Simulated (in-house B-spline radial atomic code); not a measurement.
**Os⁴³⁺: symmetry-violating constants of one valence electron**

Aim: for Os⁴³⁺, one electron outside the core [Ar] 3d10 4s2 4p1/2^2, the dipole amplitudes that the weak charge of the nucleus induces, the enhancement of an electron EDM and the field-shift constants, at three levels.

Program: an in-house B-spline radial atomic code, version 1. Level of theory: Dirac-Hartree-Fock, RPA and Brueckner orbitals, sums over states, B-spline basis. These are calculated values, not measurements, unless marked.

**1. The atom as given**

* element: osmium (Z = 76)
* charge: +43
* closed core: [Ar] 3d10 4s2 4p1/2^2
* nucleus: mass number 192, rms radius 5.413 fm
* note: closed in jj coupling only

**2. The run**

Settings of the run, as the program recorded them:

```ini
basis_form = 2
Z = 76
core_configuration = [Ar] 3d10 4s2 4p-2
rms_radius = 5.4126
mass_number = 192
speed_of_light = 137.035999084
box_radius = 1.591
lmax = 6
intervals = 54
virtual_cutoff = 11552.0
```

The run is started by

```
python run_mb.py task.json out
```

Main fields of the result record, rounded:

```text
status: converged
levels_used [hartree]:
  5s1/2: [-51.30113, -51.34144]
  6s1/2: [-33.32368, -33.34315]
  7s1/2: [-18.14781, -18.1678]
  5p1/2: [-49.4658, -49.50598]
  6p1/2: [-32.25078, -32.27103]
  7p1/2: [-17.27935, -17.30084]
  4p3/2: [-79.74059, -79.83349]
  5p3/2: [-47.52333, -47.56273]
  6p3/2: [-31.03246, -31.05434]
  4d3/2: [-73.75691, -73.85253]
  5d3/2: [-44.68025, -44.72241]
  6d3/2: [-29.37437, -29.39879]
  4d5/2: [-72.52862, -72.68016]
  5d5/2: [-44.25004, -44.29351]
  6d5/2: [-29.08522, -29.10986]
lowest_core_excitation [hartree]: 4.08038
```

It took 28 s on 1 thread of Arm Neoverse N1, shared host; peak memory 0.21 GiB.

States that the finite box pushes up (7p1/2, 7s1/2) are left out of the tables; the next lower states can be squeezed a little too.

Valence levels (eV):

```csv
state,DHF,Brueckner,shift
5s1/2,-1395.97,-1397.07,-1.10
6s1/2,-906.784,-907.313,-0.530
5p1/2,-1346.03,-1347.13,-1.09
6p1/2,-877.588,-878.139,-0.551
4p3/2,-2169.85,-2172.38,-2.53
5p3/2,-1293.18,-1294.25,-1.07
6p3/2,-844.436,-845.032,-0.595
4d3/2,-2007.03,-2009.63,-2.60
5d3/2,-1215.81,-1216.96,-1.15
```

**3. Parity-violating amplitudes**

The record's fields for this part:

```text
pnc:
  - ["6s1/2", "5s1/2", 0.012845, 0.012339, 0.01236]
  - ["4d3/2", "5s1/2", 0.028994, 0.029945, 0.029983]
  - ["6p1/2", "5p1/2", 0.01042, 0.0099328, 0.0099675]
  - ["4p3/2", "5p1/2", 0.019472, 0.019233, 0.019296]
  - ["7s1/2", "5s1/2", 0.011421, 0.011176, 0.011212]
```

Size of E1 per unit weak charge (10⁻¹¹ e bohr):

```csv
pair of states,DHF,RPA,Brueckner + RPA
6s1/2 – 5s1/2,0.01285,0.01234,0.01236
4d3/2 – 5s1/2,0.02899,0.02994,0.02998
6p1/2 – 5p1/2,0.01042,0.009933,0.009968
4p3/2 – 5p1/2,0.01947,0.01923,0.01930
```

**4. Electron EDM and scalar-pseudoscalar coupling**

In the record:

```text
edm:
  - ["5s1/2", 272.65, 261.37, 262.03, -1.4887, -1.4273, -1.4309]
  - ["6s1/2", 418.58, 419.77, 420.88, -2.2868, -2.2934, -2.2995]
  - ["5p1/2", -283.46, -272.98, -273.66, 1.5478, 1.4908, 1.4945]
  - ["6p1/2", -425.47, -427.0, -428.15, 2.3244, 2.333, 2.3392]
```

Enhancement factor of the electron EDM:

```csv
state,DHF,RPA,Brueckner + RPA
5s1/2,272.6,261.4,262.0
6s1/2,418.6,419.8,420.9
5p1/2,-283.5,-273.0,-273.7
6p1/2,-425.5,-427.0,-428.1
```

**5. Response to the nuclear radius**

The record's fields for this part:

```text
field_shift [state, GHz/fm^2 (three levels)]:
  - ["5s1/2", 1149.6, 1130.5, 1134.3]
  - ["6s1/2", 702.87, 688.18, 689.64]
  - ["5p1/2", 87.676, 20.703, 20.815]
  - ["6p1/2", 55.347, 14.07, 14.135]
  - ["4p3/2", 0.0064557, -149.1, -149.48]
  - ["5p3/2", 0.0029787, -55.968, -56.162]
  - ["4d3/2", 4.1315e-05, -136.14, -136.51]
  - ["5d3/2", 2.1132e-05, -54.043, -54.205]
  - ["4d5/2", 3.28e-07, -129.85, -130.22]
  - ["5d5/2", 2.0264e-07, -51.436, -51.531]
```

Field-shift constants (GHz/fm²):

```csv
state,DHF,RPA,Brueckner + RPA
5s1/2,1150,1130,1134
6s1/2,702.9,688.2,689.6
5p1/2,87.68,20.70,20.82
6p1/2,55.35,14.07,14.13
4p3/2,0.006456,-149.1,-149.5
5p3/2,0.002979,-55.97,-56.16
4d3/2,4.131e-05,-136.1,-136.5
5d3/2,2.113e-05,-54.04,-54.20
```

**6. What came out**

| quantity | value |
| --- | --- |
| E1 (6s1/2 – 5s1/2) per unit weak charge | 0.01236 × 10⁻¹¹ e bohr |
| EDM enhancement, 5s1/2 | 262.0 |
| atomic EDM per C_SP and nucleon, 5s1/2 | -1.431 × 10⁻²⁰ e cm |
| field shift, 5s1/2 | 1134 GHz/fm² |

For 6s1/2 – 5s1/2 core polarisation (RPA) moves the amplitude by -3.9 % and the Brueckner orbitals by a further +0.17 %. The EDM enhancement of 5s1/2 is 262, so in that state the EDM exceeds the electron's own. It is not the lowest valence state computed (4p3/2). These effects come from s and p1/2 electrons at the nucleus and grow steeply with Z. 4p3/2 has no density at the nucleus, so its DHF field shift is near zero; the RPA value, -149 GHz/fm², comes from the core's response and has the opposite sign to that of the s states. Breit, QED, the neutron skin and higher orders are left out.
